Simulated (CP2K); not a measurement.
**InBH2F2 (SMILES F[BH][InH][F]): PM3**

Aim: the energy difference between two shapes of InBH2F2 at PM3, from 2 runs. 

Program for the calculation: CP2K 2026.2.

**1. Starting point**

InBH2F2: 6 atoms, total charge 0, spin state singlet. As SMILES, `F[BH][InH][F]`. Geometry: a GFN2-xTB relaxation, a rough one for these elements and not checked as a minimum. This is one conformer, not always the lowest.

Bond lengths: F1–B2 1.299 Å, B2–In3 2.302 Å, In3–F4 1.987 Å, B2–H5 1.174 Å, In3–H6 1.746 Å. Angles: F1–B2–In3 116.7°, B2–In3–F4 99.6°, F1–B2–H5 118.0°, In3–B2–H5 124.4°, B2–In3–H6 150.9°, F4–In3–H6 109.0°.

**2. Energy and gradient at PM3**

gas.inp reads:

```
&GLOBAL
  PROJECT gas
  RUN_TYPE ENERGY_FORCE
  PRINT_LEVEL MEDIUM
&END GLOBAL
&FORCE_EVAL
  METHOD QUICKSTEP
  &DFT
    &QS
      METHOD PM3
      EPS_DEFAULT 1.0E-10
      &SE
        &COULOMB
          CUTOFF [angstrom] 50
          RC_RANGE [angstrom] 0
        &END COULOMB
        &EXCHANGE
          CUTOFF [angstrom] 50
          RC_RANGE [angstrom] 0
        &END EXCHANGE
      &END SE
    &END QS
    &POISSON
      PERIODIC NONE
      POISSON_SOLVER ANALYTIC
    &END POISSON
    &SCF
      SCF_GUESS ATOMIC
      EPS_SCF 1.0E-07
      MAX_SCF 50
      &OT
        MINIMIZER DIIS
        PRECONDITIONER FULL_ALL
      &END OT
      &OUTER_SCF
        EPS_SCF 1.0E-07
        MAX_SCF 10
      &END OUTER_SCF
    &END SCF
    &PRINT
      &MOMENTS
        PERIODIC F
        REFERENCE COM
        MAX_MOMENT 1
      &END MOMENTS
      &MO_CUBES
        NLUMO 1
        NHOMO -1
        WRITE_CUBE F
      &END MO_CUBES
      &HIRSHFELD OFF
      &END HIRSHFELD
    &END PRINT
  &END DFT
  &SUBSYS
    &CELL
      ABC 10.6 11.7 11.7
      PERIODIC NONE
    &END CELL
    &COORD
      UNIT bohr
      F     -2.7952829     3.0544021    -0.0416118
      B     -0.7134850     2.0986731    -0.9237359
      In     0.9458079    -1.2949537     1.2339156
      F      0.5015900    -3.9686894    -1.3644579
      H     -0.0121131     2.7845492    -2.9141656
      H      2.0734831    -2.6739625     4.0100555
    &END COORD
    &TOPOLOGY
      &CENTER_COORDINATES
      &END CENTER_COORDINATES
    &END TOPOLOGY
  &END SUBSYS
  &PRINT
    &FORCES ON
    &END FORCES
  &END PRINT
&END FORCE_EVAL
```

Launch:

```console
$ OMP_NUM_THREADS=1 cp2k.psmp -i gas.inp > gas.out 2>&1
```

Standard output (excerpt; [...] marks lines left out):

```text
CP2K| version string:                                       CP2K version 2026.2
[...]
 GLOBAL| Method name                                                        CP2K
[...]
 GLOBAL| Run type                                                   ENERGY_FORCE
[...]
                             - Atoms:                                          6
[...]
                             - Spherical basis functions:                     18
[...]
 Number of electrons:                                                         22
[...]
     1 OT DIIS     0.15E+00    0.0     0.54302042       -34.1723185255 -3.42E+01
[...]
     9 OT DIIS     0.15E+00    0.0     0.00000007       -37.6217574382 -9.38E-13
  *** SCF run converged in     9 steps ***
  Core-core repulsion energy [eV]:                            844.27190053326387
  Core Hamiltonian energy [eV]:                             -1750.70198366899035
  Two-electron integral energy [eV]:                         -234.61999974533671
  Electronic energy [eV]:                                   -1868.01198354165854
  Total energy [eV]:                                        -1023.74008300839489
  Atomic reference energy [eV]:                              1019.82249481417671
  Heat of formation [kcal/mol]:                               -90.34173709621005
[...]
 SE_DIPOLE| Moment [Debye]         -0.19936485      -2.75829497      -0.55843208
 SE_DIPOLE| Derivative [a.u.]       0.00000000       0.00000000       0.00000000
 *** WARNING in qs_scf_post_se.F:140 :: Printing of MO cube files not ***
 *** implemented for Semi-Empirical method.                           ***
 ENERGY| Total FORCE_EVAL ( QS ) energy [hartree]            -37.621757438173930
 FORCES| Atomic forces [hartree/bohr]
 FORCES|   Atom     x               y               z               |f|
 FORCES|      1 -7.67046845E-03 -3.92069696E-03  1.32422567E-02   1.57976363E-02
 FORCES|      2  1.36810896E-02 -1.43820581E-02  6.71643075E-03   2.09553394E-02
 FORCES|      3 -1.37112483E-02  6.79808715E-03 -1.31465931E-02   2.01753619E-02
 FORCES|      4  2.68645539E-03  4.08012657E-03  9.50738468E-03   1.06890055E-02
 FORCES|      5  8.76258104E-03 -8.19105300E-04 -4.71899760E-03   9.98612529E-03
 FORCES|      6 -3.74840926E-03  8.24364664E-03 -1.16004814E-02   1.47166385E-02
 FORCES| Sum     1.11022302E-16 -4.16333634E-17  8.32667268E-17
 FORCES| Total atomic force                                       1.44888358E-16
[...]
```

Wall time 0.73 s (1 thread of Arm Neoverse V1, shared host).

**3. The distorted shape, same level**

gas.inp reads:

```
&GLOBAL
   PROJECT gas
   RUN_TYPE ENERGY_FORCE
   PRINT_LEVEL MEDIUM
&END GLOBAL
&FORCE_EVAL
   METHOD QS
   &DFT
      &QS
         METHOD PM3
         EPS_DEFAULT 1.0E-10
         &SE
            &COULOMB
               CUTOFF [angstrom] 50
               RC_RANGE [angstrom] 0
            &END COULOMB
            &EXCHANGE
               CUTOFF [angstrom] 50
               RC_RANGE [angstrom] 0
            &END EXCHANGE
         &END SE
      &END QS
      &POISSON
         PERIODIC NONE
         POISSON_SOLVER ANALYTIC
      &END POISSON
      &SCF
         SCF_GUESS ATOMIC
         EPS_SCF 1.0E-07
         MAX_SCF 50
         &OT
            MINIMIZER DIIS
            PRECONDITIONER FULL_ALL
         &END OT
         &OUTER_SCF
            EPS_SCF 1.0E-07
            MAX_SCF 10
         &END OUTER_SCF
      &END SCF
      &PRINT
         &MOMENTS
            PERIODIC F
            REFERENCE COM
            MAX_MOMENT 1
         &END MOMENTS
         &MO_CUBES
            NLUMO 1
            NHOMO -1
            WRITE_CUBE F
         &END MO_CUBES
         &HIRSHFELD OFF
         &END HIRSHFELD
      &END PRINT
   &END DFT
   &SUBSYS
      &CELL
         ABC 10.6 11.7 11.6
         PERIODIC NONE
      &END CELL
      &COORD
         UNIT bohr
         F     -2.8070181     3.0876235    -0.0008560
         B     -0.7856631     2.1024035    -0.8729287
         In     0.9218613    -1.3018682     1.2473515
         F      0.5306691    -3.9149173    -1.3767486
         H     -0.0000094     2.7373155    -2.8439679
         H      2.0628836    -2.7117268     3.9806703
      &END COORD
      &TOPOLOGY
         &CENTER_COORDINATES
         &END CENTER_COORDINATES
      &END TOPOLOGY
   &END SUBSYS
   &PRINT
      &FORCES ON
      &END FORCES
   &END PRINT
&END FORCE_EVAL
```

Launch:

```console
$ OMP_NUM_THREADS=1 cp2k.psmp gas.inp > gas.out
```

Standard output (excerpt; [...] marks lines left out):

```text
CP2K| version string:                                       CP2K version 2026.2
[...]
 GLOBAL| Method name                                                        CP2K
[...]
 GLOBAL| Run type                                                   ENERGY_FORCE
[...]
                             - Atoms:                                          6
[...]
                             - Spherical basis functions:                     18
[...]
 Number of electrons:                                                         22
[...]
     1 OT DIIS     0.15E+00    0.0     0.54453400       -34.1317497941 -3.41E+01
[...]
     9 OT DIIS     0.15E+00    0.0     0.00000008       -37.6209217341 -1.32E-12
  *** SCF run converged in     9 steps ***
  Core-core repulsion energy [eV]:                            847.39630866609230
  Core Hamiltonian energy [eV]:                             -1750.01979020403087
  Two-electron integral energy [eV]:                         -242.18772161365405
  Electronic energy [eV]:                                   -1871.11365101085767
  Total energy [eV]:                                        -1023.71734234476571
  Atomic reference energy [eV]:                              1019.82249481417671
  Heat of formation [kcal/mol]:                               -89.81732489331027
[...]
 SE_DIPOLE| Moment [Debye]         -0.00473763      -2.77840410      -0.52882511
 SE_DIPOLE| Derivative [a.u.]       0.00000000       0.00000000       0.00000000
 *** WARNING in qs_scf_post_se.F:140 :: Printing of MO cube files not ***
 *** implemented for Semi-Empirical method.                           ***
 ENERGY| Total FORCE_EVAL ( QS ) energy [hartree]            -37.620921734126426
 FORCES| Atomic forces [hartree/bohr]
 FORCES|   Atom     x               y               z               |f|
 FORCES|      1 -3.09112976E-02  8.06395481E-03  2.21250483E-02   3.88594062E-02
 FORCES|      2  3.80367830E-02 -2.68994681E-02 -1.12003175E-03   4.66007803E-02
 FORCES|      3 -1.41408692E-02  1.28610046E-02 -9.18299883E-03   2.12060625E-02
 FORCES|      4  1.85262455E-03 -1.79374138E-03  3.80115389E-03   4.59331000E-03
 FORCES|      5  7.97880070E-03  1.29791628E-04 -6.12499079E-03   1.00595039E-02
 FORCES|      6 -2.81604144E-03  7.63845853E-03 -9.49818081E-03   1.25096593E-02
 FORCES| Sum     1.94289029E-16 -4.71844785E-16  2.22044605E-16
 FORCES| Total atomic force                                       5.56497561E-16
[...]
```

Wall time 0.71 s (1 thread of Arm Neoverse V1, shared host).

**4. What came out**

At PM3:

| quantity | value |
| --- | --- |
| first shape: total energy | -37.62176 Eh |
| first shape: dipole moment | 2.82 D |
| first shape: heat of formation at this unrelaxed shape | -90.3 kcal/mol |
| first shape: largest force on an atom | 1.078 eV/Å |
| distorted shape: total energy | -37.62092 Eh |
| distorted shape: dipole moment | 2.83 D |
| distorted shape: heat of formation at this unrelaxed shape | -89.8 kcal/mol |
| distorted shape: largest force on an atom | 2.396 eV/Å |
| energy change with the atoms displaced | 0.023 eV |

What this shows: With the atoms displaced the energy rises by 0.02 eV (0.5 kcal/mol). The first shape isn't relaxed at this level, so the change isn't measured from a minimum. The largest force (first shape) is 1.08 eV/Å: the shape isn't a stationary point for this species at this level.
